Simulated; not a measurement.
# H4OS2Sn: rigid scan of one bond angle from a Python script

The task is a rigid scan of one bond angle, for H4OS2Sn. SMILES: [OH][SnH]([SH])[SH].

All numbers are computed with the Python package of the program. Level of theory: B3LYP+D4/def2-SVP.

## Step 1: Starting point

Bond lengths: O1–Sn2 1.929 Å, Sn2–S3 2.389 Å, Sn2–S4 2.363 Å, O1–H5 1.034 Å, Sn2–H6 1.759 Å, S3–H7 1.426 Å, S4–H8 1.382 Å. Angles: O1–Sn2–S3 107.9°, O1–Sn2–S4 110.7°, O1–Sn2–H6 110.0°, S3–Sn2–S4 107.9°, S3–Sn2–H6 109.8°, S4–Sn2–H6 110.5°, Sn2–O1–H5 106.1°, Sn2–S3–H7 93.7°, Sn2–S4–H8 93.5°.

The script holds or builds the structure itself.

## Step 2: Script

Input file run_bend.py:

```python
"""Energy of H4OS2Sn against one bond angle."""

import dft
from ase import Atoms


def main() -> None:
    atoms = Atoms(["O", "Sn", "S", "S", "H", "H", "H", "H"], positions=[
        [-0.7211, 1.5263, -1.4594],
        [-0.0684, 0.3958, -0.0394],
        [2.2157, -0.1256, -0.5047],
        [-1.2754, -1.6341, 0.0316],
        [-1.7279, 1.6696, -1.2716],
        [-0.1865, 1.2352, 1.5016],
        [2.3541, -0.9661, 0.6386],
        [-0.4983, -2.1583, 1.0476],
    ])

    # start the scan from a relaxed geometry
    first = (
        dft.Crystal.molecule_from_ase(atoms).calculation()
        .basis(gaussian="def2-SVP")
        .functional("b3lyp", dispersion="d4")
        .relax(force_tolerance=0.02, max_steps=80)
    )
    atoms.positions = first.run(threads=1, pin="off").report["positions_ang"]

    rows = []
    for angle in [85, 95, 105, 115, 125, 140, 160]:
        bent = atoms.copy()
        bent.set_angle(1, 2, 6, angle, indices=[6])
        calculation = (
            dft.Crystal.molecule_from_ase(bent).calculation()
            .basis(gaussian="def2-SVP")
            .functional("b3lyp", dispersion="d4")
        )
        rows.append((angle, calculation.run(threads=1, pin="off").report["free_energy_ev"]))
    floor = min(e for _, e in rows)
    for angle, e in rows:
        print(f"angle Sn1-S2-H6 = {angle:3d} deg   {1000 * (e - floor):9.1f} meV")


if __name__ == "__main__":
    main()
```

## Step 3: The calls as engine input

The package turns the script's settings into the engine's input (first run):

```yaml
crystal:
  periodic: [false, false, false]
  atoms:
    - { symbol: O, position_ang: [-0.7211, 1.5263, -1.4594] }
    - { symbol: Sn, position_ang: [-0.0684, 0.3958, -0.0394] }
    - { symbol: S, position_ang: [2.2157, -0.1256, -0.5047] }
    - { symbol: S, position_ang: [-1.2754, -1.6341, 0.0316] }
    - { symbol: H, position_ang: [-1.7279, 1.6696, -1.2716] }
    - { symbol: H, position_ang: [-0.1865, 1.2352, 1.5016] }
    - { symbol: H, position_ang: [2.3541, -0.9661, 0.6386] }
    - { symbol: H, position_ang: [-0.4983, -2.1583, 1.0476] }
basis:
  gaussian:
    orbitals: def2-SVP
hamiltonian:
  xc: b3lyp
  dispersion: d4
relax:
  f_tol: 0.02
  max_steps: 80
```

## Step 4: Running it

Launch:

```bash
$ python run_bend.py
```

Output:

```text
angle Sn1-S2-H6 =  85 deg        20.3 meV
angle Sn1-S2-H6 =  95 deg         0.0 meV
angle Sn1-S2-H6 = 105 deg        73.5 meV
angle Sn1-S2-H6 = 115 deg       229.5 meV
angle Sn1-S2-H6 = 125 deg       456.3 meV
angle Sn1-S2-H6 = 140 deg       893.1 meV
angle Sn1-S2-H6 = 160 deg      1506.6 meV
```

Run time: 3.3 min. Hardware: 1 thread of Arm Neoverse V1, shared host; peak memory 0.3 GiB.

## Step 5: How the relaxation of run 0 went

The steps of the relaxation:

| step | E - E(step 1) (eV) | largest force component (eV/Å) |
| --- | --- | --- |
| 1 | 0.0000 | 3.1813 |
| 2 | -0.2118 | 1.4346 |
| 3 | -0.3022 | 1.1614 |
| 4 | -0.3406 | 0.2973 |
| 5 | -0.3446 | 0.1664 |
| 6 | -0.3621 | 0.1208 |
| 7 | -0.3728 | 0.1590 |
| 8 | -0.2811 | 1.8792 |
| 9 | -0.3803 | 0.1367 |
| 10 | -0.3843 | 0.4987 |
| 11 | -0.3852 | 0.8172 |
| 12 | -0.4141 | 0.2017 |
| 13 | -0.4191 | 0.1686 |
| 14 | -0.4338 | 0.1898 |
| 15 | -0.2244 | 2.8731 |
| 16 | -0.4479 | 0.1013 |
| 17 | -0.4461 | 0.7187 |
| 18 | -0.4538 | 0.0784 |
| 19 | -0.4580 | 0.1794 |
| 20 | -0.4627 | 0.1475 |
| 21 | -0.4637 | 0.5698 |
| 22 | -0.4745 | 0.0311 |
| 23 | -0.4721 | 0.2089 |
| 24 | -0.4753 | 0.0188 |
| 25 | -0.4757 | 0.1960 |
| 26 | -0.4763 | 0.0560 |
| 27 | -0.4774 | 0.0107 |
| 28 | -0.4775 | 0.0350 |
| 29 | -0.4775 | 0.0186 |

Step 1 is the start. Steps 8, 15, 17, 23 were tried and not accepted.

Before: Bond lengths: O1–Sn2 1.929 Å, Sn2–S3 2.389 Å, Sn2–S4 2.363 Å, O1–H5 1.034 Å, Sn2–H6 1.759 Å, S3–H7 1.426 Å, S4–H8 1.382 Å. Angles: O1–Sn2–S3 107.9°, O1–Sn2–S4 110.7°, O1–Sn2–H6 110.0°, S3–Sn2–S4 107.9°, S3–Sn2–H6 109.8°, S4–Sn2–H6 110.5°, Sn2–O1–H5 106.1°, Sn2–S3–H7 93.7°, Sn2–S4–H8 93.5°.

After: Bond lengths: O1–Sn2 1.990 Å, Sn2–S3 2.437 Å, Sn2–S4 2.440 Å, O1–H5 0.969 Å, Sn2–H6 1.713 Å, S3–H7 1.354 Å, S4–H8 1.355 Å. Angles: O1–Sn2–S3 108.4°, O1–Sn2–S4 112.3°, O1–Sn2–H6 102.5°, S3–Sn2–S4 104.6°, S3–Sn2–H6 116.3°, S4–Sn2–H6 112.9°, Sn2–O1–H5 112.4°, Sn2–S3–H7 91.8°, Sn2–S4–H8 92.9°.

Run 0 is this relaxation; the runs after it count from 1.

## Step 6: The engine's runs

The 7 runs, in the order started:

```
run  energy from run 2 (eV)  SCF cycles  CPU time (s)
  1                  0.0203          18           3.9
  2                  0.0000          19             4
  3                  0.0735          19             4
  4                  0.2295          19             4
  5                  0.4563          19             4
  6                  0.8931          19             4
  7                  1.5066          19           4.1
```

## Step 7: Results

```
                    quantity                    value
               runs compared                        7
angle Sn1-S2-H6 (as printed)  160 deg      1506.6 meV
```

All 7 runs converged (18 to 19 cycles). Run 0: The relaxation took 24 moves; the largest shift is 1.259 Å, of atom 8 (H). So large a move can change the bonding: the results belong to the relaxed structure. Reading the output:
- The scan is rigid, and the energies are electronic, in a modest basis. The zero is the lowest point of the grid, which needn't be the minimum.
- def2 sets replace the cores of elements past krypton by effective core potentials.
- b3lyp holds the VWN-RPA fit, as in Gaussian; the form of ORCA and Turbomole is b3lyp5.
